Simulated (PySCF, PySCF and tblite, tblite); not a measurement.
# C₅H₆ClNO: a path driven as rotation about a bond, and NMR exchange, part 2 of 2

PySCF and tblite. Atoms count from 0. The steps go on from the part before.

## Step 10: The path in numbers

What the job is given:

```
{"job": {"smiles": "C=CNC(=O)/C=C/Cl", "charge": 0, "mult": 1, "motion": "rotation", "what": "enamine", "atoms": [1, 2], "drives": [{"terms": [["t", [0, 1, 2, 3], 0.25], ["t", [0, 1, 2, 11], 0.25], ["t", [10, 1, 2, 3], 0.25], ["t", [10, 1, 2, 11], 0.25]], "by": 180, "n": 12}], "flip": [1, 2], "study": "path", "level": {"kind": "nmr", "xc": "PBE0", "basis": "pcSseg-1"}, "fields": [250, 600, 800], "first": 3, "seed": 420, "kind": "path"}, "charge": 0, "multiplicity": 1}
C     -3.019734     0.241907     0.387874
C     -1.796529     0.471588     0.839976
N     -0.651088    -0.042517     0.255277
C      0.608368     0.201725     0.730152
O      0.822458     0.891375     1.705328
C      1.673434    -0.455529    -0.061400
C      2.945366    -0.300071     0.291700
Cl     4.251455    -1.006247    -0.541727
H     -3.202495    -0.371378    -0.478903
H     -3.878498     0.662964     0.874447
H     -1.589126     1.082026     1.706364
H     -0.772591    -0.623824    -0.561941
H      1.390540    -1.051819    -0.915663
H      3.217762     0.299327     1.148975
```

Standard output:

```text
stationary points (kcal/mol above the start)
  n  kind          group   xTB      DFT    lowest mode
  0  minimum      Cs       0.00     0.00      58.1
  1  saddle       C1       8.72     8.79    -182.0
  2  minimum      Cs       3.02     2.06      49.9

GFN2-xTB energies: T/K, barrier G, reaction G (kcal/mol), k forward, k back (1/s)
 150.00     7.97     3.06       15.3   4.37e+05
 200.00     8.01     3.07   1.48e+04   3.32e+07
 250.00     8.06     3.08    9.4e+05   4.62e+08
 298.15     8.12     3.09    1.4e+07   2.58e+09
 350.00     8.19     3.11   1.13e+08   9.84e+09
 400.00     8.27     3.13   5.07e+08   2.59e+10
 500.00     8.45     3.17   4.22e+09   1.02e+11

PBE0/pcSseg-1 + D3(BJ) energies: T/K, barrier G, reaction G (kcal/mol), k forward, k back (1/s)
 150.00     8.03     2.11       12.3   1.45e+04
 200.00     8.07     2.12   1.25e+04   2.58e+06
 250.00     8.12     2.13   8.25e+05   5.99e+07
 298.15     8.18     2.14   1.25e+07   4.66e+08
 350.00     8.25     2.16   1.03e+08   2.28e+09
 400.00     8.33     2.18   4.68e+08   7.23e+09
 500.00     8.52     2.22   3.95e+09   3.68e+10
```

Barriers by level (kcal/mol; entropies in cal/(mol K)). Zero-point and thermal terms come from xTB in every row. ΔG‡ leaves symmetry out; the rate counts equivalent paths (a factor of 2); effective ΔG‡, where given, is the barrier that would give that rate by Eyring's equation alone:

```
                 level   ΔE‡  with zero-point   ΔH‡   ΔS‡  ΔG‡ (298 K)  ΔE of reaction  k at 298 K (1/s)  effective ΔG‡
              GFN2-xTB  8.72             7.92  7.71  -1.3         8.12            3.01           1.4e+07           7.71
PBE0/pcSseg-1 + D3(BJ)  8.78             7.98  7.78  -1.3         8.18            2.06           1.2e+07           7.77
```

Sites that the driver pairs across this motion, and where their lines would merge (no couplings; faster rotations or exchange between molecules can average them sooner):

```
nucleus        sites: shielding (ppm)  proton frequency (MHz)  spread (Hz)  coalescence (K)  lines at 298 K
    ¹³C      C0: 89.9; C0 (end): 77.4                     800         2505        not given               –
    ¹⁷O    O4: -48.3; O4 (end): -69.6                     800         2314        not given               –
     ¹H    H8: 27.09; H8 (end): 24.71                     800         1905        not given               –
     ¹H  H10: 24.27; H10 (end): 25.64                     800         1102        not given               –
    ¹⁵N    N2: 100.5; N2 (end): 108.7                     800          669        not given               –
    ¹³C      C3: 25.6; C3 (end): 22.8                     800          568        not given               –
    ¹³C      C1: 50.2; C1 (end): 52.8                     800          525        not given               –
     ¹H    H9: 27.06; H9 (end): 26.66                     800          320        not given               –
```

A dash: the driver gave no coalescence for this row (it judged the minor form too scarce).

Rows that set an atom against itself at the end compare its shielding in the two forms.

Lines of quadrupolar nuclei are broad, so their coalescence could hardly be seen.

## Step 11: Shieldings, start: PBE0/def2-SVP

What the job is given:

```
{"job": {"kind": "nmr", "xc": "PBE0", "basis": "def2-SVP", "pop": false}, "charge": 0, "multiplicity": 1}
C     -3.019734     0.241907     0.387874
C     -1.796529     0.471588     0.839976
N     -0.651088    -0.042517     0.255277
C      0.608368     0.201725     0.730152
O      0.822458     0.891375     1.705328
C      1.673434    -0.455529    -0.061400
C      2.945366    -0.300071     0.291700
Cl     4.251455    -1.006247    -0.541727
H     -3.202495    -0.371378    -0.478903
H     -3.878498     0.662964     0.874447
H     -1.589126     1.082026     1.706364
H     -0.772591    -0.623824    -0.561941
H      1.390540    -1.051819    -0.915663
H      3.217762     0.299327     1.148975
```

Standard output:

```text
coarse grid: 12928 points
cycle   1  E = -783.1345124126  dE =  1.345e+00  |g| = 8.584e-01  |ddm| = 4.179e+00
cycle   2  E = -782.5554910864  dE =  5.790e-01  |g| = 1.866e+00  |ddm| = 3.536e+00
cycle   3  E = -783.2854469782  dE = -7.300e-01  |g| = 1.886e-01  |ddm| = 2.776e+00
cycle   4  E = -783.2918959678  dE = -6.449e-03  |g| = 9.872e-02  |ddm| = 2.692e-01
cycle   5  E = -783.2941032925  dE = -2.207e-03  |g| = 2.799e-02  |ddm| = 1.086e-01
cycle   6  E = -783.2942972211  dE = -1.939e-04  |g| = 7.659e-03  |ddm| = 3.194e-02
cycle   7  E = -783.2943100841  dE = -1.286e-05  |g| = 2.472e-03  |ddm| = 8.805e-03
cycle   8  E = -783.2943113908  dE = -1.307e-06  |g| = 7.994e-04  |ddm| = 3.348e-03
final grid: 122224 points
cycle   9  E = -783.3890118903  dE = -1.744e-05  |g| = 1.078e-02  |ddm| = 3.482e-02
cycle  10  E = -783.3889495346  dE =  6.236e-05  |g| = 2.062e-02  |ddm| = 3.084e-02
cycle  11  E = -783.3890368074  dE = -8.727e-05  |g| = 2.141e-03  |ddm| = 2.202e-02
cycle  12  E = -783.3890378451  dE = -1.038e-06  |g| = 3.367e-04  |ddm| = 2.324e-03
cycle  13  E = -783.3890378707  dE = -2.565e-08  |g| = 1.185e-04  |ddm| = 5.413e-04
cycle  14  E = -783.3890378738  dE = -3.134e-09  |g| = 4.818e-05  |ddm| = 1.678e-04
cycle  15  E = -783.3890378745  dE = -6.316e-10  |g| = 7.984e-06  |ddm| = 6.761e-05
converged SCF energy = -783.3890378745

GIAO shielding tensors (ppm)
atom      isotropic    diamagn.    paramagn.     s11        s22        s33       span
  0 C      105.783     254.052    -148.269     18.334    119.792    179.223    160.888
  1 C       67.853     249.040    -181.188    -44.140     79.252    168.446    212.585
  2 N      119.283     324.689    -205.406     25.405    151.602    180.842    155.437
  3 C       42.223     252.211    -209.988    -42.860     62.660    106.869    149.730
  4 O      -16.225     394.532    -410.757   -305.694   -141.907    398.928    704.622
  5 C       71.584     257.756    -186.172    -24.494     98.239    141.007    165.501
  6 C       50.431     250.495    -200.064    -49.274     55.420    145.147    194.421
  7 Cl     771.878    1143.366    -371.488    559.076    843.773    912.784    353.709
  8 H       27.487      33.219      -5.731     25.214     25.791     31.458      6.244
  9 H       27.487      28.274      -0.786     25.804     25.882     30.777      4.973
 10 H       24.623      30.828      -6.205     21.546     23.379     28.943      7.397
 11 H       25.839      37.032     -11.193     21.271     26.781     29.464      8.193
 12 H       26.128      33.808      -7.680     22.650     23.811     31.923      9.273
 13 H       24.265      30.858      -6.592     20.397     23.626     28.773      8.376
```

Run time: 18 s. Hardware: 1 thread of Intel Xeon Platinum 8488C, shared host; peak memory 0.74 GiB.

In short: HOMO -6.75 eV, LUMO -1.51 eV; dipole 2.81 D.

## Step 12: Single-point energy, saddle of leg 1: PBE0/def2-SVP

What the job is given:

```
{"job": {"kind": "sp", "xc": "PBE0", "basis": "def2-SVP", "pop": false}, "charge": 0, "multiplicity": 1}
C     -2.784763    -0.026578     0.466603
C     -1.845874     0.799015     0.050334
N     -0.621011     0.346376    -0.507858
C      0.487608     0.133284     0.247948
O      0.512239     0.300163     1.449069
C      1.661411    -0.323654    -0.540408
C      2.808617    -0.568601     0.080802
Cl     4.221995    -1.097110    -0.711859
H     -2.666610    -1.094843     0.398846
H     -3.700003     0.338318     0.896409
H     -1.944557     1.875713     0.133295
H     -0.584304     0.205906    -1.505758
H      1.552577    -0.447444    -1.607354
H      2.902675    -0.440546     1.149929
```

Standard output:

```text
coarse grid: 12928 points
cycle   1  E = -783.1193316874  dE =  1.323e+00  |g| = 8.570e-01  |ddm| = 4.160e+00
cycle   2  E = -782.5118277997  dE =  6.075e-01  |g| = 1.890e+00  |ddm| = 3.947e+00
cycle   3  E = -783.2704973376  dE = -7.587e-01  |g| = 1.831e-01  |ddm| = 3.135e+00
cycle   4  E = -783.2760499845  dE = -5.553e-03  |g| = 1.032e-01  |ddm| = 2.595e-01
cycle   5  E = -783.2783262559  dE = -2.276e-03  |g| = 3.053e-02  |ddm| = 1.146e-01
cycle   6  E = -783.2785578278  dE = -2.316e-04  |g| = 8.116e-03  |ddm| = 3.668e-02
cycle   7  E = -783.2785726182  dE = -1.479e-05  |g| = 2.598e-03  |ddm| = 9.478e-03
cycle   8  E = -783.2785740502  dE = -1.432e-06  |g| = 7.457e-04  |ddm| = 3.107e-03
final grid: 122224 points
cycle   9  E = -783.3735536440  dE = -1.649e-05  |g| = 1.096e-02  |ddm| = 3.047e-02
cycle  10  E = -783.3734913396  dE =  6.230e-05  |g| = 2.075e-02  |ddm| = 3.242e-02
cycle  11  E = -783.3735791437  dE = -8.780e-05  |g| = 2.320e-03  |ddm| = 2.331e-02
cycle  12  E = -783.3735803866  dE = -1.243e-06  |g| = 3.944e-04  |ddm| = 2.528e-03
cycle  13  E = -783.3735804220  dE = -3.542e-08  |g| = 1.282e-04  |ddm| = 5.782e-04
cycle  14  E = -783.3735804260  dE = -3.975e-09  |g| = 4.267e-05  |ddm| = 1.761e-04
cycle  15  E = -783.3735804265  dE = -4.923e-10  |g| = 9.462e-06  |ddm| = 6.628e-05
converged SCF energy = -783.3735804265
```

Wall time 13 s (1 thread of Intel Xeon Platinum 8488C, shared host); peak memory 0.6 GiB.

This run: HOMO -7.41 eV, LUMO -1.12 eV; dipole 3.30 D.

## Step 13: Shieldings, end: PBE0/def2-SVP

What the job is given:

```
{"job": {"kind": "nmr", "xc": "PBE0", "basis": "def2-SVP", "pop": false}, "charge": 0, "multiplicity": 1}
C     -2.555653     0.217325     1.220063
C     -1.955773     0.627949     0.113335
N     -0.610474     0.452825    -0.215110
C      0.355114    -0.160551     0.532701
O      0.169349    -0.653675     1.625202
C      1.680692    -0.164297    -0.137061
C      2.720125    -0.723631     0.472971
Cl     4.286053    -0.790443    -0.193886
H     -2.026580    -0.309026     1.991519
H     -3.603077     0.408232     1.367752
H     -2.499293     1.158140    -0.658288
H     -0.328662     0.826733    -1.108532
H      1.775094     0.288944    -1.112518
H      2.616791    -1.175072     1.449599
```

Standard output:

```text
coarse grid: 12928 points
cycle   1  E = -783.1259823617  dE =  1.345e+00  |g| = 8.629e-01  |ddm| = 4.176e+00
cycle   2  E = -782.5141719313  dE =  6.118e-01  |g| = 1.900e+00  |ddm| = 3.549e+00
cycle   3  E = -783.2819202848  dE = -7.677e-01  |g| = 1.864e-01  |ddm| = 2.801e+00
cycle   4  E = -783.2880839440  dE = -6.164e-03  |g| = 9.938e-02  |ddm| = 2.640e-01
cycle   5  E = -783.2902700906  dE = -2.186e-03  |g| = 2.932e-02  |ddm| = 1.086e-01
cycle   6  E = -783.2904832011  dE = -2.131e-04  |g| = 7.622e-03  |ddm| = 3.362e-02
cycle   7  E = -783.2904963506  dE = -1.315e-05  |g| = 2.418e-03  |ddm| = 9.004e-03
cycle   8  E = -783.2904975918  dE = -1.241e-06  |g| = 7.785e-04  |ddm| = 3.062e-03
final grid: 122224 points
cycle   9  E = -783.3852145694  dE = -1.493e-05  |g| = 1.084e-02  |ddm| = 2.730e-02
cycle  10  E = -783.3851516224  dE =  6.295e-05  |g| = 2.071e-02  |ddm| = 3.039e-02
cycle  11  E = -783.3852395778  dE = -8.796e-05  |g| = 2.216e-03  |ddm| = 2.167e-02
cycle  12  E = -783.3852407087  dE = -1.131e-06  |g| = 3.575e-04  |ddm| = 2.350e-03
cycle  13  E = -783.3852407378  dE = -2.909e-08  |g| = 1.208e-04  |ddm| = 5.419e-04
cycle  14  E = -783.3852407412  dE = -3.470e-09  |g| = 4.275e-05  |ddm| = 1.692e-04
cycle  15  E = -783.3852407417  dE = -4.952e-10  |g| = 7.378e-06  |ddm| = 6.205e-05
converged SCF energy = -783.3852407417

GIAO shielding tensors (ppm)
atom      isotropic    diamagn.    paramagn.     s11        s22        s33       span
  0 C       94.592     252.560    -157.968     -2.420     99.665    186.529    188.950
  1 C       70.654     250.710    -180.055    -32.145     93.875    150.233    182.378
  2 N      126.528     325.546    -199.017     15.585    175.204    188.797    173.212
  3 C       39.765     254.060    -214.295    -43.999     59.725    103.568    147.567
  4 O      -36.195     396.485    -432.680   -351.419   -145.204    388.040    739.460
  5 C       70.406     258.120    -187.714    -25.090     97.542    138.766    163.856
  6 C       51.504     251.239    -199.735    -47.678     56.866    145.323    193.001
  7 Cl     777.367    1143.210    -365.843    566.238    847.840    918.025    351.787
  8 H       25.056      33.352      -8.296     20.944     24.680     29.543      8.599
  9 H       27.096      27.921      -0.825     25.180     26.252     29.857      4.677
 10 H       26.014      29.362      -3.348     22.843     26.653     28.545      5.702
 11 H       26.217      35.397      -9.180     20.868     28.225     29.558      8.690
 12 H       26.141      33.472      -7.332     22.625     23.914     31.884      9.259
 13 H       24.306      31.630      -7.324     20.434     23.626     28.857      8.423
```

It took 18 s on 1 thread of Intel Xeon Platinum 8488C, shared host; peak memory 0.74 GiB.

In short: HOMO -6.70 eV, LUMO -1.42 eV; dipole 3.25 D.

## Step 14: Second level: PBE0/def2-SVP + D3(BJ)

What the job is given:

```
{"job": {"smiles": "C=CNC(=O)/C=C/Cl", "charge": 0, "mult": 1, "motion": "rotation", "what": "enamine", "atoms": [1, 2], "drives": [{"terms": [["t", [0, 1, 2, 3], 0.25], ["t", [0, 1, 2, 11], 0.25], ["t", [10, 1, 2, 3], 0.25], ["t", [10, 1, 2, 11], 0.25]], "by": 180, "n": 12}], "flip": [1, 2], "study": "path", "level": {"kind": "nmr", "xc": "PBE0", "basis": "def2-SVP", "wide": true}, "fields": [250, 600, 800], "first": 3, "seed": 420, "kind": "pathvar"}, "charge": 0, "multiplicity": 1}
C     -3.019734     0.241907     0.387874
C     -1.796529     0.471588     0.839976
N     -0.651088    -0.042517     0.255277
C      0.608368     0.201725     0.730152
O      0.822458     0.891375     1.705328
C      1.673434    -0.455529    -0.061400
C      2.945366    -0.300071     0.291700
Cl     4.251455    -1.006247    -0.541727
H     -3.202495    -0.371378    -0.478903
H     -3.878498     0.662964     0.874447
H     -1.589126     1.082026     1.706364
H     -0.772591    -0.623824    -0.561941
H      1.390540    -1.051819    -0.915663
H      3.217762     0.299327     1.148975
```

Standard output:

```text
stationary points (kcal/mol above the start)
  n  kind          group   xTB      DFT    lowest mode
  0  minimum      Cs       0.00     0.00      58.1
  1  saddle       C1       8.72     9.61    -182.0
  2  minimum      Cs       3.02     2.20      49.9

GFN2-xTB energies: T/K, barrier G, reaction G (kcal/mol), k forward, k back (1/s)
 150.00     7.97     3.06       15.3   4.37e+05
 200.00     8.01     3.07   1.48e+04   3.32e+07
 250.00     8.06     3.08    9.4e+05   4.62e+08
 298.15     8.12     3.09    1.4e+07   2.58e+09
 350.00     8.19     3.11   1.13e+08   9.84e+09
 400.00     8.27     3.13   5.07e+08   2.59e+10
 500.00     8.45     3.17   4.22e+09   1.02e+11

PBE0/pcSseg-1 + D3(BJ) energies: T/K, barrier G, reaction G (kcal/mol), k forward, k back (1/s)
 150.00     8.03     2.11       12.3   1.45e+04
 200.00     8.07     2.12   1.25e+04   2.58e+06
 250.00     8.12     2.13   8.25e+05   5.99e+07
 298.15     8.18     2.14   1.25e+07   4.66e+08
 350.00     8.25     2.16   1.03e+08   2.28e+09
 400.00     8.33     2.18   4.68e+08   7.23e+09
 500.00     8.52     2.22   3.95e+09   3.68e+10

PBE0/def2-SVP + D3(BJ) energies: T/K, barrier G, reaction G (kcal/mol), k forward, k back (1/s)
 150.00     8.85     2.24      0.786   1.45e+03
 200.00     8.89     2.25   1.59e+03   4.58e+05
 250.00     8.94     2.26   1.58e+05    1.5e+07
 298.15     9.00     2.28   3.14e+06   1.46e+08
 350.00     9.07     2.29   3.16e+07   8.51e+08
 400.00     9.15     2.31   1.67e+08   3.05e+09
 500.00     9.33     2.35   1.73e+09   1.84e+10
```

Barriers by level (kcal/mol; entropies in cal/(mol K)). Zero-point and thermal terms come from xTB in every row. ΔG‡ leaves symmetry out; the rate counts equivalent paths (a factor of 2); effective ΔG‡, where given, is the barrier that would give that rate by Eyring's equation alone:

```
                 level   ΔE‡  with zero-point   ΔH‡   ΔS‡  ΔG‡ (298 K)  ΔE of reaction  k at 298 K (1/s)  effective ΔG‡
              GFN2-xTB  8.72             7.92  7.71  -1.3         8.12            3.01           1.4e+07           7.71
PBE0/pcSseg-1 + D3(BJ)  8.78             7.98  7.78  -1.3         8.18            2.06           1.2e+07           7.77
PBE0/def2-SVP + D3(BJ)  9.60             8.80  8.60  -1.3         9.00            2.20           3.1e+06           8.59
```

## Step 15: Summary of results

What follows sums up all 2 parts.

```
                        quantity                             value
barrier (PBE0/pcSseg-1 + D3(BJ))  ΔE‡ 8.8, ΔG‡(298 K) 8.2 kcal/mol
              barrier (GFN2-xTB)                  ΔE‡ 8.7 kcal/mol
                   rate at 298 K                       1.2e+07 s⁻¹
                 end of the path       2.1 kcal/mol from the start
```

The barrier is 8.8 kcal/mol at the DFT level (xTB: 8.7); with thermal terms and the count of paths the DFT value gives a rate of 1.2e+07 s⁻¹ at 298 K. An error of 1.4 kcal/mol changes that rate tenfold. PBE0/def2-SVP + D3(BJ) moves the barrier from 8.8 to 9.6 kcal/mol.
